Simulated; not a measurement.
**SiH4 (silane) at BLYP/3-21G**

What is the electronic atomisation energy of SiH4 (silane) at BLYP/3-21G? 

The calculation is run with an electronic-structure code.

53 further runs of the same task are left out: 2 that didn't finish, 51 set aside as unsound or not needed.

## (1) Starting point

SiH4: 5 atoms, total charge 0, spin state singlet. SMILES: `[SiH4]`. Geometry: relaxed at PBE0-D4/def2-TZVP.

Bond lengths: Si1–H2 1.485 Å, Si1–H3 1.485 Å, Si1–H4 1.485 Å, Si1–H5 1.485 Å. Angles: H2–Si1–H3 109.5°, H2–Si1–H4 109.5°, H2–Si1–H5 109.5°, H3–Si1–H4 109.5°, H3–Si1–H5 109.5°, H4–Si1–H5 109.5°.

## (2) A single-point energy at BLYP/3-21G

molecule.yaml reads:

```yaml
crystal:
  periodic: [false, false, false]
  atoms:
    - {symbol: Si, position_ang: [-0.000000, 0.000000, -0.000100]}
    - {symbol: H, position_ang: [0.967600, -0.688400, 0.890900]}
    - {symbol: H, position_ang: [-1.331000, 0.044900, 0.656000]}
    - {symbol: H, position_ang: [-0.105100, -0.740300, -1.282600]}
    - {symbol: H, position_ang: [0.468500, 1.383800, -0.264200]}
basis:
  gaussian: {orbitals: 3-21G.json}
hamiltonian: {xc: {name: BLYP}}
accuracy: high
```

The basis set 3-21G is read from a file made from the Basis Set Exchange's data (not shown).

Command:

```bash
$ dft run molecule.yaml --threads 1 --pin off --max-ram 2610MiB --events-out events.jsonl --progress --plain --runs-dir runs
```

The log of the run:

```text
Warning: RAYON_NUM_THREADS=1 ignored (pool sized by the plan → 1); use --threads N
Functional definition: BLYP
  name "BLYP"
  parameter beta = 0.0042
  parameter a = 0.04918
  parameter b = 0.132
  parameter c = 0.2533
  parameter d = 0.349
  exchange = b88_x(beta = beta)
  correlation = lyp_c(a = a, b = b, c = c, d = d)
426 factors; integrals over basis functions are off by at most 2.7e-9 eV
mean field evaluation 1: about -7899.1245 eV, gradient 9.6e0 eV
mean field evaluation 2: about -7899.4647 eV, gradient 3.1e0 eV
mean field evaluation 4: about -7899.5047 eV, gradient 7.1e-2 eV
mean field evaluation 8: about -7899.4905 eV, gradient 3.6e-5 eV
mean field -7899.49047411 eV, -290.3009204566 hartree, gradient 3.8e-8 eV, S^2 0.000000; 0 other end points of the search recorded, 0 dependent functions left out
reference -7899.49051664 eV, -290.3009220194 hartree; 9, 9 occupied and 12, 12 virtual orbitals, 426 factors
Total energy: -7899.49051664 eV, -290.3009220194 hartree
```

It took 0.7 s on 1 thread of Arm Neoverse V1, shared host.

## (3) The H atom, same level

in.yaml reads:

```yaml
crystal:
  periodic: [false, false, false]
  atoms:
    - {symbol: H, position_ang: [0.000000, 0.000000, 0.000000]}
basis:
  gaussian: {orbitals: 3-21G.json}
accuracy: high
hamiltonian: {xc: {name: BLYP}}
magnetization: {spin_polarized: true, initial_magnetization: 1}
```

The basis set 3-21G is read from a file made from the Basis Set Exchange's data (not shown).

Run the same way, it converges to -0.49219 Eh (log not shown).

## (4) The Si atom at the same level

molecule.yaml reads:

```yaml
crystal:
  periodic: [false, false, false]
  atoms:
    - {symbol: Si, position_ang: [0.000000, 0.000000, 0.000000]}
basis:
  gaussian: {orbitals: 3-21G.json}
magnetization: {spin_polarized: true, initial_magnetization: 2}
hamiltonian: {xc: {name: BLYP}}
accuracy: high
```

The basis set 3-21G is read from a file made from the Basis Set Exchange's data (not shown).

Command:

```bash
$ dft run molecule.yaml --threads 1 --pin off --max-ram 2610MiB --events-out events.jsonl --progress --plain --runs-dir runs
```

The log of the run:

```text
Warning: RAYON_NUM_THREADS=1 ignored (pool sized by the plan → 1); use --threads N
Functional definition: BLYP
  name "BLYP"
  parameter beta = 0.0042
  parameter a = 0.04918
  parameter b = 0.132
  parameter c = 0.2533
  parameter d = 0.349
  exchange = b88_x(beta = beta)
  correlation = lyp_c(a = a, b = b, c = c, d = d)
78 factors; integrals over basis functions are off by at most 3.4e-9 eV
mean field evaluation 1: about -7832.6276 eV, gradient 2.0e0 eV
mean field evaluation 2: about -7832.6655 eV, gradient 1.2e0 eV
mean field evaluation 4: about -7832.6729 eV, gradient 6.8e-2 eV
mean field evaluation 8: about -7832.6730 eV, gradient 1.7e-5 eV
mean field evaluation 16: about -7832.6725 eV, gradient 3.5e-1 eV
mean field -7832.67295622 eV, -287.8454219646 hartree, gradient 6.7e-9 eV, S^2 2.000039; 1 other end points of the search recorded, 0 dependent functions left out
reference -7832.67298566 eV, -287.8454230464 hartree; 8, 6 occupied and 5, 7 virtual orbitals, 78 factors
Total energy: -7832.67298566 eV, -287.8454230464 hartree
```

It took 0.76 s on 1 thread of Arm Neoverse V1, shared host.

## (5) Results

Level: BLYP/3-21G.

| quantity | value |
| --- | --- |
| molecule: total energy | -290.30092 Eh |
| H atom: total energy | -0.49219 Eh |
| H atom: ⟨S²⟩ | 0.750 |
| Si atom: total energy | -287.84542 Eh |
| Si atom: ⟨S²⟩ | 2.000 |
| electronic atomisation energy | 13.244 eV |

**Reading.** Taking the molecule apart into free atoms costs 13.24 eV (1278 kJ/mol), before zero-point energy and without spin-orbit coupling. The basis has no polarisation functions, which makes bonds too weak.
